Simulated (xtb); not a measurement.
**CH4ClFOZr (SMILES [CH3][Zr]([OH])([F])[Cl]): GFN0-xTB**

What is the energy change on altering one bond length of CH4ClFOZr at GFN0-xTB? 

Program for the calculation: xtb 6.7.1.

## 1. Starting point

The species is CH4ClFOZr (9 atoms), meant as a singlet with charge 0. As SMILES, `[CH3][Zr]([OH])([F])[Cl]`. The shape comes from GFN2-xTB, which is rough for such elements, and wasn't checked as a minimum. This is one conformer, not always the lowest.

Bond lengths: C1–Zr2 2.217 Å, Zr2–O3 1.852 Å, Zr2–F4 1.864 Å, Zr2–Cl5 2.283 Å, C1–H6 1.103 Å, C1–H7 1.103 Å, C1–H8 1.107 Å, O3–H9 0.962 Å. Some angles: C1–Zr2–O3 104.3°, C1–Zr2–F4 101.4°, C1–Zr2–Cl5 103.4°, O3–Zr2–F4 118.3°, O3–Zr2–Cl5 120.4°, F4–Zr2–Cl5 106.2°, Zr2–C1–H6 113.2°, Zr2–C1–H7 112.2°, Zr2–C1–H8 107.1°, Zr2–O3–H9 142.7°.

## 2. Energy and gradient at GFN0-xTB

The input, detailed.inp:

```
$chrg 0
$spin 0
$end
```

The input, geom.xyz:

```xyz
9

C     -1.26609    -0.28865    -0.20440
Zr     0.84867     0.37538    -0.19005
O      1.45667    -0.07462     1.49991
F      1.53651    -0.55479    -1.65216
Cl     0.72235     2.56415    -0.82803
H     -1.86933     0.16551     0.59992
H     -1.35919    -1.38501    -0.12730
H     -1.69895     0.02264    -1.17432
H      1.62936    -0.82460     2.07644
```

Command:

```sh
$ xtb geom.xyz --input detailed.inp --grad --json --gfn 0 | tee geom.out
```

Log:

```text
* xtb version 6.7.1
[...]
          :  # basis functions                  40          :
[...]
          :  # electrons                        32          :
[...]
 Zeroth order Hamiltonian       ...        0 min,  0.000 sec (  2.724%)
[...]
         ::                     SUMMARY                     ::
         :::::::::::::::::::::::::::::::::::::::::::::::::::::
         :: total energy             -17.524019526132 Eh    ::
         :: gradient norm              0.033917604376 Eh/a0 ::
         :: HOMO-LUMO gap              3.491336193263 eV    ::
         ::.................................................::
         :: H0 energy                -17.341648593535 Eh    ::
         :: repulsion energy           0.117331361348 Eh    ::
         :: electrostat energy        -0.297423394975 Eh    ::
         :: -> Gsolv                   0.000000000000 Eh    ::
         ::    -> Gsasa                0.000000000000 Eh    ::
         ::    -> Gshift               0.000000000000 Eh    ::
         :: dispersion energy         -0.002278898970 Eh    ::
         :: short-range corr.         -0.000000000000 Eh    ::
         :: add. restraining           0.000000000000 Eh    ::
         :: total charge              -0.000000000000 e     ::
         :::::::::::::::::::::::::::::::::::::::::::::::::::::
[...]
        16        2.0000           -0.4201192             -11.4320 (HOMO)
        17                         -0.2918150              -7.9407 (LUMO)
[...]
     #   Z          covCN         q      C6AA      α(0)
     1   6 C        3.572    -0.805    49.370    10.313
     2  40 Zr       2.930     1.277   279.028    34.604
     3   8 O        1.507    -0.901    33.579     7.828
     4   9 F        0.641    -0.328    12.714     4.110
     5  17 Cl       0.735    -0.351   108.168    15.896
     6   1 H        0.927     0.237     0.931     1.509
     7   1 H        0.928     0.228     0.966     1.537
     8   1 H        0.934     0.222     0.992     1.557
     9   1 H        0.832     0.420     0.446     1.048
[...]
          | TOTAL ENERGY              -17.524019526132 Eh   |
          | GRADIENT NORM               0.033917604376 Eh/α |
          | HOMO-LUMO GAP               3.491336193263 eV   |
           -------------------------------------------------
[...]
```

Standard error:

```text
normal termination of xtb
```

It took 0.034 s on 1 thread of Intel Xeon 6975P-C (Granite Rapids), shared host.

## 3. The distorted shape at the same level

The input, xcontrol:

```
$chrg 0
$spin 0
$end
```

The input, geom.xyz:

```xyz
9

C     -1.47245600    -0.00958000     0.23426300
Zr     0.64230400     0.65445000     0.24861300
O      1.25030400     0.20445000     1.93857300
F      1.53651000    -0.55479000    -1.65216000
Cl     0.51598400     2.84322000    -0.38936700
H     -2.07569600     0.44458000     1.03858300
H     -1.56555600    -1.10594000     0.31136300
H     -1.90531600     0.30171000    -0.73565700
H      1.42299400    -0.54553000     2.51510300
```

Command:

```sh
$ xtb geom.xyz -I xcontrol --json --grad --gfn 0 | tee xtb.out
```

Log:

```text
* xtb version 6.7.1
[...]
          :  # basis functions                  40          :
[...]
          :  # electrons                        32          :
[...]
 Zeroth order Hamiltonian       ...        0 min,  0.000 sec ( 11.868%)
[...]
         ::                     SUMMARY                     ::
         :::::::::::::::::::::::::::::::::::::::::::::::::::::
         :: total energy             -17.495886874346 Eh    ::
         :: gradient norm              0.058894304101 Eh/a0 ::
         :: HOMO-LUMO gap              3.291561167968 eV    ::
         ::.................................................::
         :: H0 energy                -17.307411152863 Eh    ::
         :: repulsion energy           0.101250031438 Eh    ::
         :: electrostat energy        -0.287537655226 Eh    ::
         :: -> Gsolv                   0.000000000000 Eh    ::
         ::    -> Gsasa                0.000000000000 Eh    ::
         ::    -> Gshift               0.000000000000 Eh    ::
         :: dispersion energy         -0.002188097696 Eh    ::
         :: short-range corr.         -0.000000000000 Eh    ::
         :: add. restraining           0.000000000000 Eh    ::
         :: total charge              -0.000000000000 e     ::
         :::::::::::::::::::::::::::::::::::::::::::::::::::::
[...]
        16        2.0000           -0.4202790             -11.4364 (HOMO)
        17                         -0.2993163              -8.1448 (LUMO)
[...]
     #   Z          covCN         q      C6AA      α(0)
     1   6 C        3.572    -0.810    49.590    10.336
     2  40 Zr       2.844     1.227   281.585    34.767
     3   8 O        1.507    -0.898    33.476     7.816
     4   9 F        0.555    -0.276    12.160     4.024
     5  17 Cl       0.735    -0.352   108.212    15.899
     6   1 H        0.927     0.240     0.917     1.497
     7   1 H        0.928     0.228     0.968     1.539
     8   1 H        0.934     0.222     0.994     1.559
     9   1 H        0.832     0.419     0.449     1.051
[...]
          | TOTAL ENERGY              -17.495886874346 Eh   |
          | GRADIENT NORM               0.058894304101 Eh/α |
          | HOMO-LUMO GAP               3.291561167968 eV   |
           -------------------------------------------------
[...]
```

Standard error:

```text
normal termination of xtb
```

Wall time 0.026 s (1 thread of Intel Xeon 6975P-C (Granite Rapids), shared host).

## 4. Outcome

Level: GFN0-xTB.

```
                                                          quantity         value
                                         first shape: total energy  -17.52402 Eh
                                        first shape: dipole moment        3.95 D
                                          first shape: HOMO energy     -11.43 eV
                                          first shape: LUMO energy      -7.94 eV
                                        first shape: HOMO–LUMO gap       3.49 eV
                                    first shape: dispersion energy  -5.98 kJ/mol
                             first shape: largest force on an atom    0.865 eV/Å
                       first shape: mean polarisability (D4 model)    78.4 bohr³
                                     distorted shape: total energy  -17.49589 Eh
                                    distorted shape: dipole moment        5.66 D
                                      distorted shape: HOMO energy     -11.44 eV
                                      distorted shape: LUMO energy      -8.14 eV
                                    distorted shape: HOMO–LUMO gap       3.29 eV
                                distorted shape: dispersion energy  -5.74 kJ/mol
                         distorted shape: largest force on an atom    2.073 eV/Å
                   distorted shape: mean polarisability (D4 model)    78.5 bohr³
energy change with the Zr2–F4 bond stretched from 1.864 to 2.424 Å      0.766 eV
```

**Reading.** With the Zr2–F4 bond stretched from 1.864 to 2.424 Å the energy rises by 0.77 eV (17.7 kcal/mol). The first shape isn't relaxed at this level, so the change isn't measured from a minimum. The largest force (first shape) is 0.86 eV/Å: the shape isn't a stationary point for this species at this level.
